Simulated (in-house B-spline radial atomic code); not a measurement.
# At²⁺: excited configurations

Wanted: excitation energies of At²⁺ as differences of total energies (ΔSCF).

Program: in-house B-spline radial atomic code version 1. Level of theory: non-relativistic PW91, spin-polarised, spherical fractional occupations, point nucleus, basis-set limit. These are calculated values, not measurements, unless marked.

## Step 1: What is computed

| Quantity | Value |
| --- | --- |
| element | astatine (Z = 85) |
| charge | +2 |
| electrons | 83 |
| configuration | [Xe] 4f14 5d10 6s2 6p3 |
| Hamiltonian | non-relativistic |
| nucleus | point |

The outer shells:

[Xe] 4f14 5d10 6s2 6p3
```
[Xe] core
4f [↑↓][↑↓][↑↓][↑↓][↑↓][↑↓][↑↓]
5d [↑↓][↑↓][↑↓][↑↓][↑↓]
6s [↑↓]
6p [↑ ][↑ ][↑ ]
```

Where spins are not typed, each open shell is filled with up spins first.

## Step 2: Reference run

Settings of the run:

```ini
Z = 85
electrons = 83.0
configuration = [Xe] 4f14 5d10 6s2 6p3
hamiltonian = nr
method = pw91,pw91
spin_polarised = True
```

From the run's result record (rounded, not every field):

```text
{
  "status": "converged",
  "scf [iteration, energy, orbital gradient]": [
    [1, -21268.6608323, 1.09],
    [2, -21269.7120572, 0.307],
    [3, -21271.4718215, 0.0311],
    [4, -21271.4796594, 0.0137],
    [5, -21271.4810648, 0.00224],
    [6, -21271.4811306, 0.000239],
    [7, -21271.4811326, 5.21e-05],
    [8, -21271.4811326, 2.79e-05],
    [9, -21271.4811326, 8.72e-07],
    [10, -21271.4811326, 9.82e-08]
  ],
  "energy [hartree]": {"total": -21271.4811326, "kinetic": 21266.6965953, "nuclear": -50511.4712453, "coulomb": 8358.66866417, "xc": -385.375146795},
  "orbitals [hartree, bohr; first row names the columns]": [
    ["name", "occ", "eps", "<r>", "<r^2>", "<1/r>", "r_max", "density_at_nucleus", "spin_orbit_zeta"],
    ["1s up", 1.0, -3130.3279, 0.017801, 0.00042332, 84.446, 0.011817, 193030.0, "-"],
    ["1s down", 1.0, -3130.3256, 0.017801, 0.00042332, 84.446, 0.011817, 193030.0, "-"],
    ["2s up", 1.0, -532.81497, 0.074743, 0.006544, 19.948, 0.064085, 21507.0, "-"],
    ["2s down", 1.0, -532.81409, 0.074743, 0.006544, 19.948, 0.064085, 21507.0, "-"],
    ["2p up", 3.0, -513.91282, 0.06309, 0.0048158, 19.99, 0.049646, "-", 48.439],
    ["2p down", 3.0, -513.9111, 0.06309, 0.0048158, 19.99, 0.049646, "-", 48.438],
    ["3s up", 1.0, -129.79399, 0.18739, 0.039985, 7.7893, 0.17419, 4890.1, "-"],
    ["3s down", 1.0, -129.7927, 0.18739, 0.039985, 7.7893, 0.17419, 4890.1, "-"],
    ["3p up", 3.0, -120.71793, 0.17811, 0.036642, 7.7494, 0.1635, "-", 10.716],
    ["3p down", 3.0, -120.71631, 0.17811, 0.036642, 7.7493, 0.1635, "-", 10.716],
    ["3d up", 5.0, -103.76253, 0.15492, 0.027973, 7.6904, 0.12795, "-", 1.7552],
    ["3d down", 5.0, -103.76102, 0.15492, 0.027972, 7.6904, 0.12795, "-", 1.7553],
    ["4s up", 1.0, -30.544026, 0.40656, 0.18596, 3.4613, 0.3844, 1256.8, "-"],
    ["4s down", 1.0, -30.541509, 0.40655, 0.18595, 3.4613, 0.38441, 1256.8, "-"],
    ["4p up", 3.0, -26.495099, 0.40806, 0.18868, 3.3791, 0.38217, "-", 2.632],
    ["4p down", 3.0, -26.492388, 0.40804, 0.18866, 3.3792, 0.38218, "-", 2.6321],
    ["4d up", 5.0, -18.992004, 0.40929, 0.19272, 3.2124, 0.37176, "-", 0.385],
    ["4d down", 5.0, -18.989143, 0.40926, 0.19269, 3.2125, 0.37177, "-", 0.38504],
    ["5s up", 1.0, -6.1442235, 0.88023, 0.86611, 1.5221, 0.82046, 282.14, "-"],
    ["5s down", 1.0, -6.1369166, 0.87993, 0.86525, 1.5222, 0.82066, 282.1, "-"],
    ["5p up", 3.0, -4.7150685, 0.93384, 0.98009, 1.4223, 0.85633, "-", 0.53546],
    ["5p down", 3.0, -4.7071352, 0.93286, 0.97747, 1.4232, 0.85655, "-", 0.53591],
    ["4f up", 7.0, -8.7427918, 0.40948, 0.19821, 2.9282, 0.32337, "-", 0.071687],
    ["4f down", 7.0, -8.7397445, 0.40943, 0.19815, 2.9285, 0.32337, "-", 0.071703],
    ["5d up", 5.0, -2.3282708, 1.1057, 1.3989, 1.1834, 0.95951, "-", 0.057576],
    ["5d down", 5.0, -2.3139095, 1.0987, 1.3784, 1.1894, 0.95894, "-", 0.058147],
    ["6s up", 1.0, -1.2116634, 2.1048, 4.9383, 0.60275, 1.9046, 43.88, "-"],
    ["6s down", 1.0, -1.1307786, 2.0951, 4.9118, 0.60931, 1.8805, 45.597, "-"],
    ["6p up", 3.0, -0.87457265, 2.4053, 6.4748, 0.52347, 2.146, "-", 0.069373]
  ],
  "sum_r [bohr^k]": {"-1": 594.2526, "1": 46.44098, "2": 57.59266},
  "density_at_nucleus [bohr^-3]": 442020.8,
  "spin_density_at_nucleus [bohr^-3]": -1.769951,
  "mass_velocity [hartree]": -4462.828,
  "darwin [hartree]": 3142.767
}
```

Wall time 0.31 s (1 thread, shared host).

## Step 3: Run with [Xe] 4f13 5d10 6s2 6p3 7p1

Settings of the run:

```ini
Z = 85
electrons = 83.0
configuration = [Xe] 4f13 5d10 6s2 6p3 7p1
hamiltonian = nr
method = pw91,pw91
spin_polarised = True
```

From the record:

```text
{
  "status": "converged",
  "iterations": 10,
  "energy [hartree]": {"total": -21262.5738794, "kinetic": 21257.8340055, "nuclear": -50417.5944587, "coulomb": 8280.89067447, "xc": -383.704100709},
  "orbitals [hartree, bohr; first row names the columns]": [
    ["name", "occ", "eps", "<r>"],
    ["1s up", 1.0, -3131.4473, 0.017801],
    ["1s down", 1.0, -3131.4443, 0.017801],
    ["2s up", 1.0, -534.00738, 0.074748],
    ["2s down", 1.0, -534.00339, 0.074747],
    ["2p up", 3.0, -515.08883, 0.063095],
    ["2p down", 3.0, -515.08488, 0.063094],
    ["3s up", 1.0, -131.07418, 0.18738],
    ["3s down", 1.0, -131.02692, 0.18736],
    ["3p up", 3.0, -121.99513, 0.1781],
    ["3p down", 3.0, -121.95182, 0.17807],
    ["3d up", 5.0, -105.03074, 0.15493],
    ["3d down", 5.0, -104.9994, 0.1549],
    ["4s up", 1.0, -31.607334, 0.40509],
    ["4s down", 1.0, -31.554093, 0.40517],
    ["4p up", 3.0, -27.555244, 0.40631],
    ["4p down", 3.0, -27.501868, 0.40641],
    ["4d up", 5.0, -20.050716, 0.40673],
    ["4d down", 5.0, -19.996548, 0.40689],
    ["5s up", 1.0, -6.72047, 0.86687],
    ["5s down", 1.0, -6.7000434, 0.86725],
    ["5p up", 3.0, -5.2622109, 0.91607],
    ["5p down", 3.0, -5.2425586, 0.91587],
    ["4f up", 7.0, -9.8194712, 0.40376],
    ["4f down", 6.0, -9.7608295, 0.40413],
    ["5d up", 5.0, -2.802216, 1.0664],
    ["5d down", 5.0, -2.7789001, 1.0614],
    ["6s up", 1.0, -1.4498196, 1.9951],
    ["6s down", 1.0, -1.3580828, 1.9889],
    ["6p up", 3.0, -1.0758767, 2.243],
    ["7p up", 1.0, -0.37933764, 5.036]
  ],
  "sum_r [bohr^k]": {"-1": 593.1482, "1": 49.74189, "2": 80.48025},
  "energy_minus_base [hartree]": 8.90725324
}
```

Wall time 0.18 s (1 thread, shared host).

energy_minus_base is the energy less that of the reference run.

## Step 4: [Xe] 4f14 5d10 6s2 6p2 7s1

Settings of the run:

```ini
Z = 85
electrons = 83.0
configuration = [Xe] 4f14 5d10 6s2 6p2 7s1
hamiltonian = nr
method = pw91,pw91
spin_polarised = True
```

From the record:

```text
{
  "status": "converged",
  "iterations": 10,
  "energy [hartree]": {"total": -21270.9748072, "kinetic": 21266.2061029, "nuclear": -50497.5945167, "coulomb": 8345.56817295, "xc": -385.154566392},
  "orbitals [hartree, bohr; first row names the columns]": [
    ["name", "occ", "eps", "<r>"],
    ["1s up", 1.0, -3130.4923, 0.017801],
    ["1s down", 1.0, -3130.4904, 0.017801],
    ["2s up", 1.0, -532.97755, 0.074743],
    ["2s down", 1.0, -532.97678, 0.074743],
    ["2p up", 3.0, -514.07559, 0.06309],
    ["2p down", 3.0, -514.07421, 0.06309],
    ["3s up", 1.0, -129.95556, 0.18739],
    ["3s down", 1.0, -129.95448, 0.18739],
    ["3p up", 3.0, -120.87952, 0.1781],
    ["3p down", 3.0, -120.8782, 0.1781],
    ["3d up", 5.0, -103.92419, 0.15492],
    ["3d down", 5.0, -103.92296, 0.15492],
    ["4s up", 1.0, -30.70463, 0.40656],
    ["4s down", 1.0, -30.702534, 0.40655],
    ["4p up", 3.0, -26.655674, 0.40805],
    ["4p down", 3.0, -26.653428, 0.40804],
    ["4d up", 5.0, -19.152525, 0.40928],
    ["4d down", 5.0, -19.150161, 0.40926],
    ["5s up", 1.0, -6.3014222, 0.88006],
    ["5s down", 1.0, -6.295336, 0.87975],
    ["5p up", 3.0, -4.8718957, 0.93345],
    ["5p down", 3.0, -4.8651504, 0.93257],
    ["4f up", 7.0, -8.9032179, 0.40945],
    ["4f down", 7.0, -8.9007087, 0.40941],
    ["5d up", 5.0, -2.4825191, 1.1026],
    ["5d down", 5.0, -2.4702528, 1.097],
    ["6s up", 1.0, -1.3251438, 2.0684],
    ["6s down", 1.0, -1.2607562, 2.0593],
    ["6p up", 2.0, -0.97495883, 2.3519],
    ["7s up", 1.0, -0.45124071, 4.4912]
  ],
  "sum_r [bohr^k]": {"-1": 594.0893, "1": 48.32066, "2": 72.48552},
  "energy_minus_base [hartree]": 0.506325423
}
```

Run time: 0.18 s. Hardware: 1 thread, shared host.

## Step 5: [Xe] 4f14 5d10 6s2 6p2 6d1

Settings of the run:

```ini
Z = 85
electrons = 83.0
configuration = [Xe] 4f14 5d10 6s2 6p2 6d1
hamiltonian = nr
method = pw91,pw91
spin_polarised = True
```

From the record:

```text
{
  "status": "converged",
  "iterations": 10,
  "energy [hartree]": {"total": -21271.0224112, "kinetic": 21266.2469431, "nuclear": -50503.1337163, "coulomb": 8351.11046338, "xc": -385.24610136},
  "orbitals [hartree, bohr; first row names the columns]": [
    ["name", "occ", "eps", "<r>"],
    ["1s up", 1.0, -3130.4251, 0.017801],
    ["1s down", 1.0, -3130.4235, 0.017801],
    ["2s up", 1.0, -532.90908, 0.074743],
    ["2s down", 1.0, -532.908, 0.074743],
    ["2p up", 3.0, -514.00709, 0.06309],
    ["2p down", 3.0, -514.00553, 0.06309],
    ["3s up", 1.0, -129.88757, 0.18739],
    ["3s down", 1.0, -129.88647, 0.18739],
    ["3p up", 3.0, -120.8115, 0.1781],
    ["3p down", 3.0, -120.81018, 0.1781],
    ["3d up", 5.0, -103.85604, 0.15492],
    ["3d down", 5.0, -103.85467, 0.15492],
    ["4s up", 1.0, -30.6371, 0.40656],
    ["4s down", 1.0, -30.635025, 0.40655],
    ["4p up", 3.0, -26.588149, 0.40805],
    ["4p down", 3.0, -26.585909, 0.40804],
    ["4d up", 5.0, -19.085005, 0.40928],
    ["4d down", 5.0, -19.082578, 0.40926],
    ["5s up", 1.0, -6.2353332, 0.88004],
    ["5s down", 1.0, -6.2286116, 0.87984],
    ["5p up", 3.0, -4.8057714, 0.93338],
    ["5p down", 3.0, -4.7986327, 0.93268],
    ["4f up", 7.0, -8.8357444, 0.40946],
    ["4f down", 7.0, -8.833138, 0.40941],
    ["5d up", 5.0, -2.4161399, 1.1028],
    ["5d down", 5.0, -2.4042147, 1.0973],
    ["6s up", 1.0, -1.2700464, 2.0879],
    ["6s down", 1.0, -1.1995531, 2.0694],
    ["6p up", 2.0, -0.92697405, 2.3786],
    ["6d up", 1.0, -0.46133018, 3.342]
  ],
  "sum_r [bohr^k]": {"-1": 594.1545, "1": 47.25745, "2": 63.16539},
  "energy_minus_base [hartree]": 0.458721488
}
```

It took 0.18 s on 1 thread, shared host.

## Step 6: Configuration [Xe] 4f13 5d10 6s2 6p3 7s1

Settings of the run:

```ini
Z = 85
electrons = 83.0
configuration = [Xe] 4f13 5d10 6s2 6p3 7s1
hamiltonian = nr
method = pw91,pw91
spin_polarised = True
```

From the record:

```text
{
  "status": "converged",
  "iterations": 10,
  "energy [hartree]": {"total": -21262.6732348, "kinetic": 21257.9321517, "nuclear": -50420.0004029, "coulomb": 8283.12483721, "xc": -383.729820828},
  "orbitals [hartree, bohr; first row names the columns]": [
    ["name", "occ", "eps", "<r>"],
    ["1s up", 1.0, -3131.4202, 0.017801],
    ["1s down", 1.0, -3131.4172, 0.017801],
    ["2s up", 1.0, -533.98025, 0.074748],
    ["2s down", 1.0, -533.97619, 0.074747],
    ["2p up", 3.0, -515.06171, 0.063095],
    ["2p down", 3.0, -515.05777, 0.063094],
    ["3s up", 1.0, -131.04691, 0.18738],
    ["3s down", 1.0, -130.9996, 0.18736],
    ["3p up", 3.0, -121.96786, 0.1781],
    ["3p down", 3.0, -121.92452, 0.17807],
    ["3d up", 5.0, -105.00346, 0.15493],
    ["3d down", 5.0, -104.97211, 0.1549],
    ["4s up", 1.0, -31.580081, 0.40509],
    ["4s down", 1.0, -31.52677, 0.40517],
    ["4p up", 3.0, -27.527991, 0.40631],
    ["4p down", 3.0, -27.474553, 0.40641],
    ["4d up", 5.0, -20.023464, 0.40673],
    ["4d down", 5.0, -19.969235, 0.40689],
    ["5s up", 1.0, -6.6935171, 0.86692],
    ["5s down", 1.0, -6.6729488, 0.86726],
    ["5p up", 3.0, -5.2353568, 0.91614],
    ["5p down", 3.0, -5.2155009, 0.9159],
    ["4f up", 7.0, -9.7922137, 0.40376],
    ["4f down", 6.0, -9.7335147, 0.40413],
    ["5d up", 5.0, -2.7756377, 1.0665],
    ["5d down", 5.0, -2.7519844, 1.0615],
    ["6s up", 1.0, -1.4246433, 2.0001],
    ["6s down", 1.0, -1.3331313, 1.9923],
    ["6p up", 3.0, -1.0526299, 2.2553],
    ["7s up", 1.0, -0.46471785, 4.3588]
  ],
  "sum_r [bohr^k]": {"-1": 593.1765, "1": 49.11148, "2": 73.75384},
  "energy_minus_base [hartree]": 8.8078978
}
```

It took 0.18 s on 1 thread, shared host.

## Step 7: [Xe] 4f14 5d10 5f1 6s1 6p3

Settings of the run:

```ini
Z = 85
electrons = 83.0
configuration = [Xe] 4f14 5d10 5f1 6s1 6p3
hamiltonian = nr
method = pw91,pw91
spin_polarised = True
```

From the record:

```text
{
  "status": "converged",
  "iterations": 10,
  "energy [hartree]": {"total": -21270.6308024, "kinetic": 21265.8705159, "nuclear": -50504.2786891, "coulomb": 8353.15828142, "xc": -385.380910566},
  "orbitals [hartree, bohr; first row names the columns]": [
    ["name", "occ", "eps", "<r>"],
    ["1s up", 1.0, -3130.4069, 0.017801],
    ["1s down", 1.0, -3130.4034, 0.017801],
    ["2s up", 1.0, -532.88791, 0.074743],
    ["2s down", 1.0, -532.88645, 0.074743],
    ["2p up", 3.0, -513.98657, 0.06309],
    ["2p down", 3.0, -513.98419, 0.06309],
    ["3s up", 1.0, -129.86369, 0.18739],
    ["3s down", 1.0, -129.86092, 0.18739],
    ["3p up", 3.0, -120.78779, 0.1781],
    ["3p down", 3.0, -120.78473, 0.1781],
    ["3d up", 5.0, -103.83258, 0.15492],
    ["3d down", 5.0, -103.82992, 0.15492],
    ["4s up", 1.0, -30.613242, 0.40655],
    ["4s down", 1.0, -30.609044, 0.40654],
    ["4p up", 3.0, -26.564313, 0.40805],
    ["4p down", 3.0, -26.55986, 0.40802],
    ["4d up", 5.0, -19.061142, 0.40928],
    ["4d down", 5.0, -19.05644, 0.40924],
    ["5s up", 1.0, -6.2102087, 0.8804],
    ["5s down", 1.0, -6.195145, 0.87933],
    ["5p up", 3.0, -4.7814794, 0.93418],
    ["5p down", 3.0, -4.7640251, 0.93176],
    ["4f up", 7.0, -8.8115997, 0.40945],
    ["4f down", 7.0, -8.8064189, 0.40936],
    ["5d up", 5.0, -2.3963263, 1.1064],
    ["5d down", 5.0, -2.3651772, 1.0947],
    ["5f up", 1.0, -0.31150207, 2.8801],
    ["6s up", 1.0, -1.2750538, 2.085],
    ["6p up", 3.0, -0.93073939, 2.3676]
  ],
  "sum_r [bohr^k]": {"-1": 594.168, "1": 47.0728, "2": 62.23182},
  "energy_minus_base [hartree]": 0.850330285
}
```

Run time: 0.23 s. Hardware: 1 thread, shared host.

Radial density 4πr²n(r) and radial functions P(r) = rR(r):

```csv
r (bohr),4πr²n,5f up,6p up
0.00181,13.38,0.0000,0.0016
0.00286,27.95,0.0000,0.0038
0.00450,52.42,0.0000,0.0088
0.00708,84.18,0.0000,0.0194
0.0111,107.5,0.0000,0.0399
0.0175,105.8,0.0002,0.0742
0.0276,105.2,0.0011,0.1136
0.0435,144.5,0.0051,0.1167
0.0684,146.2,0.0196,0.0176
0.108,135.4,0.0612,-0.1489
0.170,133.5,0.1380,-0.1046
0.267,92.26,0.1945,0.2012
0.421,88.34,0.1078,0.1098
0.662,31.12,-0.1452,-0.3553
1.04,22.00,-0.4063,-0.1087
1.64,5.970,-0.5462,0.6172
2.58,2.261,-0.5505,0.6921
4.07,0.3252,-0.3755,0.2341
6.40,0.02441,-0.1515,0.0218
10.1,0.0004911,-0.0222,0.0003
```

On the record's full grid the radial density has clear maxima near r = 0.014, 0.055, 0.14, 0.34 bohr.

## Step 8: Energies above the reference

| net move | configuration | 2|M_S|+1 | energy above the reference (eV) | largest <r> (bohr) |
| --- | --- | --- | --- | --- |
| 6p → 6d | [Xe] 4f14 5d10 6s2 6p2 6d1 | 4 | 12.482 | 3.34 |
| 6p → 7s | [Xe] 4f14 5d10 6s2 6p2 7s1 | 4 | 13.778 | 4.49 |
| 6s → 5f | [Xe] 4f14 5d10 5f1 6s1 6p3 | 6 | 23.139 | 2.88 |
| 4f → 7s | [Xe] 4f13 5d10 6s2 6p3 7s1 | 6 | 239.68 | 4.36 |
| 4f → 7p | [Xe] 4f13 5d10 6s2 6p3 7p1 | 6 | 242.38 | 5.04 |

What this shows: The energies run from 12.482 eV (6p → 6d) to 242.38 eV (4f → 7p). 2 of them lie more than 60 % above minus the reference's highest level (23.798 eV), in the range where a state can decay by emitting an electron. The reference has 2|M_S|+1 = 4; 3 of the configurations differ from it in spin. These are spherical averages at the typed spins, not spectroscopic levels.
